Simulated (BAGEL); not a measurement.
# C2HBF2 (SMILES C#CB(F)F) at PBE0/def2-SVPD (density fitting with qzvpp-jkfit)

Aim: the energy change on altering one bond length of C2HBF2 at PBE0/def2-SVPD (density fitting with qzvpp-jkfit), from 2 runs. 

The results are computed with BAGEL 1.2.2.

2 further runs of the same task are left out: 2 set aside as unsound or not needed.

### 1 The structure to begin with

C2HBF2 has 6 atoms, charge 0, and is taken as a singlet. SMILES: `C#CB(F)F`. The shape is that of a PBE0-D4/def2-TZVP optimisation.

Bond lengths: C1–C2 1.203 Å, C2–B3 1.521 Å, B3–F4 1.316 Å, B3–F5 1.316 Å, C1–H6 1.066 Å. Angles: C1–C2–B3 180.0°, C2–B3–F4 121.1°, C2–B3–F5 121.1°, F4–B3–F5 117.8°, C2–C1–H6 180.0°.

### 2 The energy at PBE0/def2-SVPD (density fitting with qzvpp-jkfit)

job.json reads:

```json
{ "bagel": [

{
  "title": "molecule",
  "basis": "def2-svpd.json",
  "df_basis": "qzvpp-jkfit",
  "angstrom": true,
  "geometry": [
    { "atom": "C", "xyz": [      -0.883700,       0.450800,       1.253400 ] },
    { "atom": "C", "xyz": [      -0.218600,       0.106200,       0.311700 ] },
    { "atom": "B", "xyz": [       0.622000,      -0.329200,      -0.878400 ] },
    { "atom": "F", "xyz": [       0.153600,      -1.179500,      -1.766600 ] },
    { "atom": "F", "xyz": [       1.841700,       0.131700,      -1.054100 ] },
    { "atom": "H", "xyz": [      -1.473000,       0.756000,       2.087900 ] }
  ]
},

{ "title": "ks", "xc_func": "pbe0" },

{ "title": "print", "file": "orbitals.molden", "orbitals": true }

]}
```

The basis set def2-SVPD is read from a file made from the Basis Set Exchange's data (not shown).

Run with:

```sh
$ BAGEL_NUM_THREADS=1 BAGEL job.json > job.out
```

Standard output:

```text
* using 1 threads per process

  ===============================================================
  ===============================================================

  *** Geometry ***

  { "atom" : "C", "xyz" : [     -1.669951,      0.851889,      2.368583 ] },
  { "atom" : "C", "xyz" : [     -0.413094,      0.200689,      0.589028 ] },
  { "atom" : "B", "xyz" : [      1.175410,     -0.622098,     -1.659935 ] },
  { "atom" : "F", "xyz" : [      0.290262,     -2.228932,     -3.338390 ] },
  { "atom" : "F", "xyz" : [      3.480309,      0.248877,     -1.991960 ] },
  { "atom" : "H", "xyz" : [     -2.783567,      1.428633,      3.945559 ] },

  Number of auxiliary basis functions:      397

  Since a DF basis is specified, we compute 2- and 3-index integrals:
    o Being stored without compression. Storage requirement is 0.041 GB

  Number of basis functions:      114
  Number of electrons      :       36

    * METHOD: MOLECULE                             0.19

  *** Kohn-Sham DFT ***

    * Removing 9564 points whose weight is below 1.00e-10
    * Grid points: 79872

  === Nuclear Repulsion ===
   133.5217771617

       - DIIS with orbital gradients will be used.

  === KS iteration (pbe0 / def2-svpd.json) ===
      0       -267.00303300          0.12515874           0.35
      1       -192.83264612          0.19543367           0.34
      2       -209.76250741          0.15496771           0.34
      3       -285.23450527          0.14007542           0.34
      4       -300.15699441          0.03639886           0.34
      5       -299.93660577          0.04243808           0.34
      6       -300.83202293          0.00829478           0.34
      7       -300.87015030          0.00246710           0.33
      8       -300.87216385          0.00165641           0.34
      9       -300.87360682          0.00039933           0.34
     10       -300.87369202          0.00004212           0.35
     11       -300.87369278          0.00002706           0.35
     12       -300.87369315          0.00000439           0.35
     13       -300.87369316          0.00000125           0.33
     14       -300.87369316          0.00000029           0.33
     15       -300.87369316          0.00000021           0.34
     16       -300.87369316          0.00000009           0.34
     17       -300.87369316          0.00000004           0.34
     18       -300.87369316          0.00000002           0.33
     19       -300.87369316          0.00000001           0.32
    * SCF iteration converged.

    * Permanent dipole moment:
           (    0.441033,    -0.228720,    -0.624806) a.u.

    * METHOD: KS                                   7.23

    * METHOD: PRINT                                0.03

  ===============================================================
```

It took 7.8 s on 1 thread of Arm Neoverse V1, shared host; peak memory 0.43 GiB.

### 3 The distorted shape, same level

calc.json reads:

```json
{ "bagel" : [

{
  "title" : "molecule",
  "basis" : "def2-svpd.json",
  "df_basis" : "qzvpp-jkfit",
  "angstrom" : true,
  "geometry" : [
    { "atom" : "C", "xyz" : [      -1.303975,       0.668487,       1.848414 ] },
    { "atom" : "C", "xyz" : [      -0.638875,       0.323887,       0.906714 ] },
    { "atom" : "B", "xyz" : [       0.622000,      -0.329200,      -0.878400 ] },
    { "atom" : "F", "xyz" : [       0.153600,      -1.179500,      -1.766600 ] },
    { "atom" : "F", "xyz" : [       1.841700,       0.131700,      -1.054100 ] },
    { "atom" : "H", "xyz" : [      -1.893275,       0.973687,       2.682914 ] }
  ]
},

{
  "title" : "ks",
  "xc_func" : "pbe0"
},

{
  "title" : "print",
  "file" : "orbitals.molden",
  "orbitals" : true
}

]}
```

The basis set def2-SVPD is read from a file made from the Basis Set Exchange's data (not shown).

Run with:

```sh
$ BAGEL_NUM_THREADS=1 BAGEL calc.json > calc.out
```

Standard output:

```text
* using 1 threads per process

  ===============================================================
  ===============================================================

  *** Geometry ***

  { "atom" : "C", "xyz" : [     -2.464156,      1.263257,      3.492996 ] },
  { "atom" : "C", "xyz" : [     -1.207299,      0.612058,      1.713441 ] },
  { "atom" : "B", "xyz" : [      1.175410,     -0.622098,     -1.659935 ] },
  { "atom" : "F", "xyz" : [      0.290262,     -2.228932,     -3.338390 ] },
  { "atom" : "F", "xyz" : [      3.480309,      0.248877,     -1.991960 ] },
  { "atom" : "H", "xyz" : [     -3.577771,      1.840002,      5.069973 ] },

  Number of auxiliary basis functions:      397

  Since a DF basis is specified, we compute 2- and 3-index integrals:
    o Being stored without compression. Storage requirement is 0.041 GB

  Number of basis functions:      114
  Number of electrons      :       36

    * METHOD: MOLECULE                             0.21

  *** Kohn-Sham DFT ***

    * Removing 8720 points whose weight is below 1.00e-10
    * Grid points: 80716

  === Nuclear Repulsion ===
   120.5981612033

       - DIIS with orbital gradients will be used.

  === KS iteration (pbe0 / def2-svpd.json) ===
      0       -262.76458460          0.10454074           0.34
      1       -189.47565376          0.15041057           0.33
      2       -205.61106450          0.14210359           0.33
      3       -289.64620332          0.08708787           0.33
      4       -288.01377015          0.10359374           0.34
      5       -299.69078536          0.03513961           0.33
      6       -299.34671083          0.04828042           0.33
      7       -300.33852273          0.02375442           0.32
      8       -300.66520773          0.01001941           0.32
      9       -300.71739187          0.00850338           0.32
     10       -300.75678933          0.00105721           0.31
     11       -300.75753494          0.00022354           0.33
     12       -300.75756154          0.00007490           0.33
     13       -300.75756435          0.00003202           0.32
     14       -300.75756489          0.00000897           0.32
     15       -300.75756492          0.00000539           0.32
     16       -300.75756494          0.00000152           0.32
     17       -300.75756494          0.00000072           0.32
     18       -300.75756494          0.00000016           0.32
     19       -300.75756494          0.00000017           0.32
     20       -300.75756494          0.00000003           0.32
     21       -300.75756494          0.00000001           0.32
     22       -300.75756494          0.00000001           0.32
    * SCF iteration converged.

    * Permanent dipole moment:
           (   -0.132662,     0.068467,     0.187435) a.u.

    * METHOD: KS                                   7.89

    * METHOD: PRINT                                0.03

  ===============================================================
```

Wall time 8.4 s (1 thread of Arm Neoverse V1, shared host); peak memory 0.43 GiB.

### 4 Outcome

At PBE0/def2-SVPD (density fitting with qzvpp-jkfit):

| quantity | value |
| --- | --- |
| first shape: total energy | -300.87369 Eh |
| first shape: dipole moment | 2.03 D |
| first shape: HOMO energy | -8.99 eV |
| first shape: LUMO energy | -1.59 eV |
| first shape: HOMO–LUMO gap | 7.40 eV |
| distorted shape: total energy | -300.75756 Eh |
| distorted shape: dipole moment | 0.61 D |
| distorted shape: HOMO energy | -8.16 eV |
| distorted shape: LUMO energy | -1.75 eV |
| distorted shape: HOMO–LUMO gap | 6.41 eV |
| energy change with the C2–B3 bond stretched from 1.521 to 2.281 Å | 3.160 eV |

With the C2–B3 bond stretched from 1.521 to 2.281 Å the energy rises by 3.16 eV (305 kJ/mol). The first shape isn't relaxed at this level, so the change isn't measured from a minimum.
